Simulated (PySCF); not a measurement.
**C₅H₈OS: runs on many settings**

Which settings matter for C₅H₈OS (`C[C@@H]1CC=C[S@@]1=O`)?

The runs use PySCF 2.14.0, with density-fitted response routines of our own; the level of theory stands in each step. All values are computed, except where a source is named. Atoms count from 0, in the outputs and in this text.

## (1) The starting structure

15 atoms, charge 0, multiplicity 1; geometry from: GFN2-xTB.

Bonds of the start (Å): C0–C1 1.51, C1–C2 1.53, C2–C3 1.49, C3–C4 1.32, C4–S5 1.82, S5–O6 1.47, S5–C1 1.88, C0–H7 1.09, C0–H8 1.09, C0–H9 1.09, C1–H10 1.09, C2–H11 1.09, C2–H12 1.09, C3–H13 1.08, C4–H14 1.07.

## (2) Ultraviolet spectrum: PBE0/def2-SVPD in methanol

Job settings and geometry (Å):

```
{"job": {"kind": "uv", "xc": "PBE0", "basis": "def2-SVPD", "solvent": "methanol", "nstates": 25, "ntriplets": 5, "tda": false}, "charge": 0, "multiplicity": 1}
C      1.893301    -0.212333    -0.401201
C      0.616872    -0.225723     0.411119
C     -0.552045    -0.937139    -0.263026
C     -1.803900    -0.234655     0.150315
C     -1.656490     0.965210     0.676116
S      0.065970     1.542127     0.719982
O      0.261257     2.282509    -0.530541
H      1.755126     0.433415    -1.267746
H      2.721404     0.179170     0.185422
H      2.149580    -1.213391    -0.743626
H      0.776668    -0.626617     1.414226
H     -0.582168    -1.995788     0.002938
H     -0.456461    -0.871703    -1.351685
H     -2.759032    -0.711789    -0.015780
H     -2.434495     1.634696     0.991577
```

Level: TDDFT PBE0/def2-SVPD, vertical, IEF-PCM methanol (non-equilibrium linear response), core orbitals frozen in the response.

On the command line:

```sh
$ OMP_NUM_THREADS=1 python probes_run.py task.json out
```

The driver reads the jobs from task.json and runs them one after another.

The log of the run:

```text
coarse grid: 13104 points
cycle   1  E = -667.7401117913  dE =  1.174e+00  |g| = 8.107e-01  |ddm| = 6.291e+00
cycle   2  E = -667.3358674121  dE =  4.042e-01  |g| = 1.613e+00  |ddm| = 3.346e+00
cycle   3  E = -667.8680524602  dE = -5.322e-01  |g| = 1.724e-01  |ddm| = 2.365e+00
cycle   4  E = -667.8745212943  dE = -6.469e-03  |g| = 6.495e-02  |ddm| = 4.621e-01
cycle   5  E = -667.8756115909  dE = -1.090e-03  |g| = 1.150e-02  |ddm| = 1.648e-01
cycle   6  E = -667.8756418040  dE = -3.021e-05  |g| = 3.424e-03  |ddm| = 3.144e-02
cycle   7  E = -667.8756446747  dE = -2.871e-06  |g| = 5.811e-04  |ddm| = 7.941e-03
final grid: 121976 points
cycle   8  E = -667.9567106991  dE = -2.928e-05  |g| = 1.018e-02  |ddm| = 1.436e-01
cycle   9  E = -667.9566753586  dE =  3.534e-05  |g| = 1.615e-02  |ddm| = 4.631e-02
cycle  10  E = -667.9567355613  dE = -6.020e-05  |g| = 2.454e-03  |ddm| = 3.010e-02
cycle  11  E = -667.9567367967  dE = -1.235e-06  |g| = 1.734e-04  |ddm| = 3.463e-03
cycle  12  E = -667.9567368018  dE = -5.111e-09  |g| = 1.084e-04  |ddm| = 7.566e-04
cycle  13  E = -667.9567368045  dE = -2.738e-09  |g| = 2.545e-05  |ddm| = 2.587e-04
cycle  14  E = -667.9567368047  dE = -1.487e-10  |g| = 1.005e-05  |ddm| = 8.037e-05
converged SCF energy = -667.9567368047

Static polarisability (au): isotropic 110.089, principal 92.012 112.168 126.086

Singlet excitations
state   eV       nm        f      main configurations
  1   4.8044    258.1   0.00267   H->L 0.98
  2   5.8843    210.7   0.00615   H-1->L 0.54, H-2->L 0.44
  3   5.9896    207.0   0.03862   H->L+1 0.92
  4   6.4647    191.8   0.01923   H->L+2 0.92
  5   6.5765    188.5   0.19627   H-2->L 0.48, H-1->L 0.38
  6   6.9092    179.4   0.06359   H->L+3 0.92
  7   7.1098    174.4   0.02414   H-1->L+1 0.49, H->L+4 0.39
  8   7.2265    171.6   0.01573   H->L+4 0.48, H-1->L+1 0.33, H-2->L+1 0.14
  9   7.3894    167.8   0.00725   H->L+5 0.70, H-2->L+1 0.11
 10   7.4230    167.0   0.00942   H-2->L+1 0.56, H->L+5 0.19, H->L+6 0.08
 11   7.5055    165.2   0.01684   H-1->L+2 0.80
 12   7.7225    160.5   0.02109   H-2->L+2 0.69, H-1->L+3 0.12, H-1->L+4 0.08
 13   7.7901    159.2   0.00827   H-3->L 0.77, H-4->L 0.12
 14   7.8228    158.5   0.04783   H->L+7 0.47, H->L+6 0.21
 15   7.9337    156.3   0.04332   H->L+6 0.23, H->L+7 0.23, H-1->L+3 0.15
 16   8.0421    154.2   0.06652   H-1->L+3 0.43, H->L+9 0.20, H->L+6 0.08
 17   8.1191    152.7   0.00461   H-1->L+4 0.73
 18   8.1490    152.1   0.01815   H->L+8 0.55, H->L+6 0.12, H->L+7 0.09
 19   8.1941    151.3   0.00646   H-4->L 0.58, H-3->L 0.11
 20   8.2269    150.7   0.04728   H->L+9 0.36, H->L+8 0.25, H-4->L 0.10
 21   8.3107    149.2   0.00518   H-2->L+3 0.57, H-1->L+5 0.11
 22   8.3848    147.9   0.03215   H-2->L+4 0.73
 23   8.4012    147.6   0.01387   H-1->L+5 0.71, H-2->L+4 0.12
 24   8.5571    144.9   0.00261   H->L+10 0.73
 25   8.6013    144.1   0.00557   H-6->L 0.40, H-5->L 0.32, H-2->L+5 0.14

Triplet excitations (Tamm-Dancoff, eV): 4.3232 4.4832 5.1367 5.6256 6.2423
```

Wall time 94 s (1 thread of Arm Neoverse N1, shared host); peak memory 0.94 GiB.

The orbitals next to the gap, with their largest atomic shares:

| orbital | eV | atoms |
| --- | --- | --- |
| HOMO−3 | -9.79 | C0 22 %, C1 20 %, C2 15 % |
| HOMO−2 | -8.13 | O6 25 %, C4 23 %, C3 13 % |
| HOMO−1 | -7.88 | O6 34 %, C4 24 %, C3 18 % |
| HOMO | -6.91 | O6 47 %, S5 33 %, C1 7 % |
| LUMO | -0.64 | C3 31 %, C4 24 %, S5 18 % |
| LUMO+1 | 0.58 | S5 53 %, O6 11 %, C1 11 % |
| LUMO+2 | 0.73 | S5 34 %, C3 9 %, C4 8 % |

With each of the 25 states as a Gaussian band of 0.4 eV half-width at 1/e, the curve within the window shown has maxima at 258 nm (ε 110), 187 nm (ε 10,000), 154 nm (ε 10,000) L/(mol cm). Beyond the last state computed it falls off for lack of states. The curve at chosen wavelengths:

| nm | ε (L/mol/cm) |
| --- | --- |
| 139 | 748 |
| 145 | 4548 |
| 151 | 9527 |
| 158 | 9110 |
| 164 | 5791 |
| 170 | 4842 |
| 176 | 6609 |
| 182 | 9448 |
| 189 | 10225 |
| 195 | 7620 |
| 201 | 4658 |
| 207 | 2859 |
| 213 | 1792 |
| 220 | 897 |
| 226 | 408 |
| 232 | 167 |
| 238 | 87 |
| 244 | 81 |
| 251 | 100 |
| 257 | 108 |
| 263 | 102 |
| 269 | 84 |
| 275 | 61 |
| 282 | 37 |
| 288 | 22 |
| 294 | 12 |

Ground-state properties from the same run:

| property | computed |
| --- | --- |
| dipole moment (D) | 5.90 |
| polarisability (Å³) | 16.31 |
| HOMO–LUMO gap (eV) | 6.27 |
| −ε(HOMO) (eV) | 6.91 |

## (3) Shielding tensors: PBE0/6-311G** in cyclohexane

Settings changed since step 2:

```diff
@@ -1,2 +1,2 @@
-{"job": {"kind": "uv", "xc": "PBE0", "basis": "def2-SVPD", "solvent": "methanol", "nstates": 25, "ntriplets": 5, "tda": false}, "charge": 0, "multiplicity": 1}
+{"job": {"kind": "nmr", "xc": "PBE0", "basis": "6-311G**", "solvent": "cyclohexane", "pop": false}, "charge": 0, "multiplicity": 1}
 C      1.893301    -0.212333    -0.401201
```

Level: GIAO PBE0/6-311G** NMR shielding, non-relativistic, IEF-PCM cyclohexane.

The log of the run:

```text
coarse grid: 13104 points
cycle   1  E = -668.1592732279  dE =  1.260e+00  |g| = 9.117e-01  |ddm| = 3.320e+00
cycle   2  E = -667.5361292700  dE =  6.231e-01  |g| = 1.948e+00  |ddm| = 3.387e+00
cycle   3  E = -668.3038358194  dE = -7.677e-01  |g| = 2.401e-01  |ddm| = 2.809e+00
cycle   4  E = -668.3156264021  dE = -1.179e-02  |g| = 1.010e-01  |ddm| = 3.062e-01
cycle   5  E = -668.3180916576  dE = -2.465e-03  |g| = 1.850e-02  |ddm| = 1.053e-01
cycle   6  E = -668.3181662395  dE = -7.458e-05  |g| = 5.699e-03  |ddm| = 2.102e-02
cycle   7  E = -668.3181733671  dE = -7.128e-06  |g| = 1.394e-03  |ddm| = 5.668e-03
final grid: 121976 points
cycle   8  E = -668.3191107223  dE = -3.313e-05  |g| = 1.141e-02  |ddm| = 3.557e-02
cycle   9  E = -668.3190687520  dE =  4.197e-05  |g| = 1.778e-02  |ddm| = 2.720e-02
cycle  10  E = -668.3191364332  dE = -6.768e-05  |g| = 3.264e-03  |ddm| = 1.986e-02
cycle  11  E = -668.3191383740  dE = -1.941e-06  |g| = 3.418e-04  |ddm| = 2.934e-03
cycle  12  E = -668.3191384028  dE = -2.875e-08  |g| = 1.155e-04  |ddm| = 4.204e-04
cycle  13  E = -668.3191384055  dE = -2.738e-09  |g| = 3.959e-05  |ddm| = 1.198e-04
cycle  14  E = -668.3191384058  dE = -3.322e-10  |g| = 1.365e-05  |ddm| = 3.921e-05
converged SCF energy = -668.3191384058

GIAO shielding tensors (ppm)
atom      isotropic    diamagn.    paramagn.     s11        s22        s33       span
  0 C      178.575     245.299     -66.724    167.529    172.669    195.528     27.998
  1 C      129.129     252.539    -123.411     99.995    128.471    158.920     58.925
  2 C      145.068     246.426    -101.358    112.092    147.846    175.267     63.175
  3 C       40.149     253.641    -213.492    -64.386     43.627    141.207    205.593
  4 C       45.220     262.706    -217.486    -50.761     62.469    123.951    174.712
  5 S      129.906    1049.357    -919.451      0.041    113.245    276.431    276.390
  6 O      278.076     392.960    -114.884     35.075    293.980    505.173    470.098
  7 H       30.280      29.554       0.726     26.283     29.755     34.802      8.520
  8 H       30.886      29.294       1.592     25.822     27.908     38.930     13.109
  9 H       30.796      29.542       1.253     25.890     29.333     37.165     11.276
 10 H       29.419      32.489      -3.070     26.152     27.679     34.426      8.274
 11 H       29.164      30.817      -1.653     24.472     28.110     34.908     10.436
 12 H       29.063      30.831      -1.768     25.068     28.587     33.533      8.466
 13 H       25.014      29.875      -4.861     23.517     25.138     26.386      2.869
 14 H       25.130      30.405      -5.275     24.235     24.458     26.696      2.462
```

It took 37 s on 1 thread of Arm Neoverse N1, shared host; peak memory 0.89 GiB.

No reference compound was run at this level, so shieldings alone are listed. Atoms listed in one row are averaged.

| atoms | environment | σ (ppm) |
| --- | --- | --- |
| C3 | alkene CH | 40.1 |
| C4 | alkene CH | 45.2 |
| C1 | sp3 CH bonded to S | 129.1 |
| C2 | allylic sp3 CH2 | 145.1 |
| C0 | methyl carbon | 178.6 |
| H13 | hydrogen on an alkene CH | 25.01 |
| H14 | hydrogen on an alkene CH | 25.13 |
| H12 | hydrogen on an allylic sp3 CH2 | 29.06 |
| H11 | hydrogen on an allylic sp3 CH2 | 29.16 |
| H10 | hydrogen on an sp3 CH bonded to S | 29.42 |
| H7, H8, H9 | hydrogen on a methyl carbon | 30.65 |
| S5 | sulfoxide sulfur | 130 |
| O6 | S=O oxygen | 278.1 |

Ring of atoms C1, C2, C3, C4, S5: NICS(0) -2.4, NICS(1) -3.3, NICS(1)zz -3.1 ppm (means of both faces; NICS(1) differs between them: -5.0 and -1.5).

The two faces differ (NICS(1)zz -0.5 and -5.7 ppm).

## (4) Indirect couplings: BHandHLYP/MINI in acetonitrile

Settings changed since step 3:

```diff
@@ -1,2 +1,2 @@
-{"job": {"kind": "nmr", "xc": "PBE0", "basis": "6-311G**", "solvent": "cyclohexane", "pop": false}, "charge": 0, "multiplicity": 1}
+{"job": {"kind": "j", "xc": "BHandHLYP", "basis": "MINI", "solvent": "acetonitrile", "scf": {"guess": "huckel"}}, "charge": 0, "multiplicity": 1}
 C      1.893301    -0.212333    -0.401201
```

Level: BHandHLYP/MINI indirect spin-spin coupling, non-relativistic, IEF-PCM acetonitrile.

The log of the run:

```text
final grid: 121976 points
cycle   1  E = -658.3328074096  dE =  3.141e+00  |g| = 3.678e+00  |ddm| = 9.270e+00
cycle   2  E = -660.1369782894  dE = -1.804e+00  |g| = 2.132e+00  |ddm| = 1.066e+01
cycle   3  E = -662.6998497520  dE = -2.563e+00  |g| = 1.476e+00  |ddm| = 9.160e+00
cycle   4  E = -664.1806086416  dE = -1.481e+00  |g| = 4.607e-01  |ddm| = 4.704e+00
cycle   5  E = -664.2587924601  dE = -7.818e-02  |g| = 6.970e-02  |ddm| = 9.851e-01
cycle   6  E = -664.2616712106  dE = -2.879e-03  |g| = 3.450e-02  |ddm| = 2.462e-01
cycle   7  E = -664.2623003602  dE = -6.291e-04  |g| = 1.772e-02  |ddm| = 8.569e-02
cycle   8  E = -664.2624720670  dE = -1.717e-04  |g| = 8.254e-03  |ddm| = 5.464e-02
cycle   9  E = -664.2625214165  dE = -4.935e-05  |g| = 1.475e-03  |ddm| = 3.449e-02
cycle  10  E = -664.2625228048  dE = -1.388e-06  |g| = 5.623e-04  |ddm| = 5.458e-03
cycle  11  E = -664.2625229835  dE = -1.788e-07  |g| = 1.430e-04  |ddm| = 2.227e-03
cycle  12  E = -664.2625229928  dE = -9.215e-09  |g| = 2.563e-05  |ddm| = 4.006e-04
cycle  13  E = -664.2625229936  dE = -8.438e-10  |g| = 4.378e-06  |ddm| = 1.936e-04
converged SCF energy = -664.2625229936

Indirect spin-spin couplings (Hz)
  i      j    bonds     total        FC       PSO       DSO        SD
  0 C    1 C    1     28.434    29.538    -1.363     0.259         -
  0 C    2 C    2     -0.686    -0.596    -0.117     0.027         -
  0 C    3 C    3      2.129     2.189    -0.005    -0.055         -
  0 C    4 C    3      0.108     0.199    -0.023    -0.069         -
  0 C    5 S    2      0.794     0.824    -0.039     0.009         -
  0 C    6 O    3     -0.103    -0.117     0.030    -0.016         -
  0 C    7 H    1     74.854    73.734     0.095     1.025         -
  0 C    8 H    1     75.195    74.109     0.142     0.944         -
  0 C    9 H    1     78.407    77.358     0.127     0.923         -
  0 C   10 H    2     -3.806    -3.618    -0.130    -0.058         -
  0 C   11 H    3      0.357     0.484    -0.012    -0.115         -
  0 C   12 H    3      1.930     1.780    -0.054     0.204         -
  0 C   13 H    4     -0.272    -0.014     0.054    -0.312         -
  0 C   14 H    4     -0.371    -0.031     0.040    -0.380         -
  1 C    2 C    1     25.976    26.982    -1.301     0.294         -
  1 C    3 C    2     -1.768    -1.617    -0.213     0.063         -
  1 C    4 C    2      1.606     1.724    -0.176     0.058         -
  1 C    5 S    1    -23.091   -23.048    -0.107     0.063         -
  1 C    6 O    2     -5.647    -5.101    -0.554     0.008         -
  1 C    7 H    2     -5.622    -5.681    -0.072     0.130         -
  1 C    8 H    2     -4.131    -3.982    -0.201     0.052         -
  1 C    9 H    2     -5.809    -5.771    -0.064     0.027         -
  1 C   10 H    1     86.797    85.616    -0.261     1.442         -
  1 C   11 H    2     -5.603    -5.578    -0.086     0.062         -
  1 C   12 H    2     -4.535    -4.467    -0.185     0.117         -
  1 C   13 H    3      2.973     3.269     0.048    -0.345         -
  1 C   14 H    3      2.399     2.740     0.052    -0.393         -
  2 C    3 C    1     27.608    29.033    -1.691     0.266         -
  2 C    4 C    2     -3.660    -3.375    -0.304     0.019         -
  2 C    5 S    2     -0.714    -0.250    -0.475     0.010         -
  2 C    6 O    3      0.102    -0.342     0.434     0.010         -
  2 C    7 H    3      0.751     0.722    -0.050     0.080         -
  2 C    8 H    3      4.856     5.150     0.053    -0.347         -
  2 C    9 H    3      1.278     1.152    -0.010     0.136         -
  2 C   10 H    2     -3.495    -3.376    -0.176     0.056         -
  2 C   11 H    1     80.502    79.217     0.134     1.151         -
  2 C   12 H    1     77.451    76.130     0.101     1.221         -
  2 C   13 H    2     -0.694    -0.320    -0.207    -0.167         -
  2 C   14 H    3      5.150     5.616    -0.022    -0.445         -
  3 C    4 C    1     49.231    58.695    -9.733     0.269         -
  3 C    5 S    2      0.053     0.188    -0.140     0.005         -
  3 C    6 O    3      2.211     2.103     0.085     0.023         -
  3 C    7 H    4     -0.358    -0.171    -0.055    -0.132         -
  3 C    9 H    4     -0.469    -0.277     0.029    -0.222         -
  3 C   10 H    3      0.182     0.322    -0.112    -0.028         -
  3 C   11 H    2     -6.737    -6.642    -0.077    -0.018         -
  3 C   12 H    2     -9.974   -10.030    -0.004     0.059         -
  3 C   13 H    1     96.671    95.847    -0.319     1.142         -
  3 C   14 H    2     -6.509    -4.388    -1.737    -0.385         -
  4 C    5 S    1    -31.353   -30.506    -0.908     0.062         -
  4 C    6 O    2     -5.715    -7.167     1.445     0.007         -
  4 C    7 H    4     -0.316    -0.081    -0.038    -0.197         -
  4 C    8 H    4     -0.428    -0.119     0.023    -0.332         -
  4 C   10 H    3      0.015     0.147    -0.109    -0.022         -
  4 C   11 H    3      6.356     6.874    -0.155    -0.363         -
  4 C   12 H    3      9.031     9.479    -0.263    -0.185         -
  4 C   13 H    2    -12.235   -10.007    -1.889    -0.339         -
  4 C   14 H    1    102.578   102.424    -1.090     1.244         -
  5 S    7 H    3     -0.278    -0.235    -0.080     0.037         -
  5 S    8 H    3     -0.133    -0.201     0.042     0.025         -
  5 S    9 H    3      0.700     0.790     0.004    -0.093         -
  5 S   10 H    2      2.145     2.163    -0.064     0.046         -
  5 S   11 H    3     -0.252    -0.075    -0.085    -0.092         -
  5 S   12 H    3      0.156     0.415    -0.235    -0.024         -
  5 S   13 H    3     -1.624    -1.496    -0.016    -0.111         -
  5 S   14 H    2      2.356     2.465    -0.087    -0.022         -
  6 O    8 H    4     -0.274    -0.024    -0.260     0.010         -
  6 O    9 H    4     -0.536    -0.578    -0.094     0.136         -
  6 O   10 H    3      2.338     2.013     0.018     0.307         -
  6 O   11 H    4      0.388     0.197    -0.014     0.205         -
  6 O   12 H    4      1.054     1.034     0.077    -0.056         -
  6 O   13 H    4     -1.289    -1.312    -0.145     0.169         -
  6 O   14 H    3      0.869     0.877    -0.116     0.108         -
  7 H    8 H    2     -9.722    -8.719     0.589    -1.592         -
  7 H    9 H    2     -9.812    -8.659     0.592    -1.746         -
  7 H   10 H    3      5.889     7.689     0.482    -2.282         -
  7 H   11 H    4     -1.103    -0.266     0.247    -1.084         -
  7 H   12 H    4      1.027    -0.202    -0.361     1.590         -
  7 H   13 H    5     -0.792     0.008     0.192    -0.992         -
  7 H   14 H    5     -0.938     0.162     0.163    -1.263         -
  8 H    9 H    2    -10.089    -8.787     0.641    -1.943         -
  8 H   10 H    3      2.463     2.243    -0.085     0.305         -
  8 H   11 H    4     -1.254    -0.282     0.273    -1.245         -
  8 H   12 H    4     -1.353    -0.298     0.302    -1.357         -
  8 H   13 H    5     -0.685     0.388     0.273    -1.347         -
  8 H   14 H    5     -1.130     0.035     0.210    -1.375         -
  9 H   10 H    3      0.814     1.229     0.123    -0.538         -
  9 H   12 H    4      0.367    -0.269    -0.203     0.840         -
  9 H   13 H    5     -0.650     0.080     0.223    -0.954         -
  9 H   14 H    5     -0.600     0.540     0.237    -1.376         -
 10 H   11 H    3      4.119     3.675    -0.165     0.609         -
 10 H   12 H    3      4.278     5.991     0.462    -2.175         -
 10 H   13 H    4     -1.202    -0.236     0.240    -1.206         -
 10 H   14 H    4     -1.355    -0.225     0.182    -1.311         -
 11 H   12 H    2    -12.106   -11.253     0.520    -1.373         -
 11 H   13 H    3      2.052     2.210     0.029    -0.187         -
 11 H   14 H    4     -2.778    -1.329     0.251    -1.699         -
 12 H   13 H    3      1.730     2.270     0.184    -0.724         -
 12 H   14 H    4     -3.987    -2.643     0.192    -1.536         -
 13 H   14 H    3      3.856     4.845    -0.341    -0.648         -
```

Wall time 12 s (1 thread of Arm Neoverse N1, shared host); peak memory 0.57 GiB.

This basis has no tight s functions, so the Fermi-contact terms are rough.

Couplings of 1 Hz or more, nine at most for each number of bonds, with means over like pairs (isotopes 13C, 1H, 17O, 33S):

| pair | bonds | J (Hz) | Fermi contact (Hz) | dihedral (°) |
| --- | --- | --- | --- | --- |
| C4–H14 | 1 | 102.6 | 102.4 | – |
| C3–H13 | 1 | 96.7 | 95.8 | – |
| C1–H10 | 1 | 86.8 | 85.6 | – |
| C2–H11 | 1 | 80.5 | 79.2 | – |
| C2–H12 | 1 | 77.5 | 76.1 | – |
| C0–H7 | 1 | 76.2 | 75.1 | – |
| C3–C4 | 1 | 49.2 | 58.7 | – |
| C4–S5 | 1 | -31.4 | -30.5 | – |
| C0–C1 | 1 | 28.4 | 29.5 | – |
| C4–H13 | 2 | -12.2 | -10.0 | – |
| H11–H12 | 2 | -12.1 | -11.3 | – |
| C3–H12 | 2 | -10.0 | -10.0 | – |
| H7–H8 | 2 | -9.9 | -8.7 | – |
| C3–H11 | 2 | -6.7 | -6.6 | – |
| C3–H14 | 2 | -6.5 | -4.4 | – |
| C4–O6 | 2 | -5.7 | -7.2 | – |
| C1–O6 | 2 | -5.6 | -5.1 | – |
| C1–H11 | 2 | -5.6 | -5.6 | – |
| C4–H12 | 3 | 9.0 | 9.5 | -103 |
| C4–H11 | 3 | 6.4 | 6.9 | 139 |
| C2–H14 | 3 | 5.2 | 5.6 | 177 |
| H10–H12 | 3 | 4.3 | 6.0 | -156 |
| H10–H11 | 3 | 4.1 | 3.7 | -36 |
| H13–H14 | 3 | 3.9 | 4.8 | -1 |
| H7–H10 | 3 | 3.1 | 3.7 | – |
| C1–H13 | 3 | 3.0 | 3.3 | -165 |
| C1–H14 | 3 | 2.4 | 2.7 | 169 |
| H12–H14 | 4 | -4.0 | -2.6 | – |
| H11–H14 | 4 | -2.8 | -1.3 | – |
| H10–H14 | 4 | -1.4 | -0.2 | – |
| O6–H13 | 4 | -1.3 | -1.3 | – |
| H10–H13 | 4 | -1.2 | -0.2 | – |
| O6–H12 | 4 | 1.1 | 1.0 | – |

The spin-dipole term was not solved, so all couplings lack that part.

The response was solved for the nuclei of C, H alone, so couplings that need other nuclei can be missing.

Quadrupole couplings from the field gradients of the same density:

| atom | isotope | eQq/h (MHz) | η |
| --- | --- | --- | --- |
| S5 | 33S | 34.3 | 0.21 |
| O6 | 17O | -17.3 | 0.43 |

(Continued in part 2 of 2.)
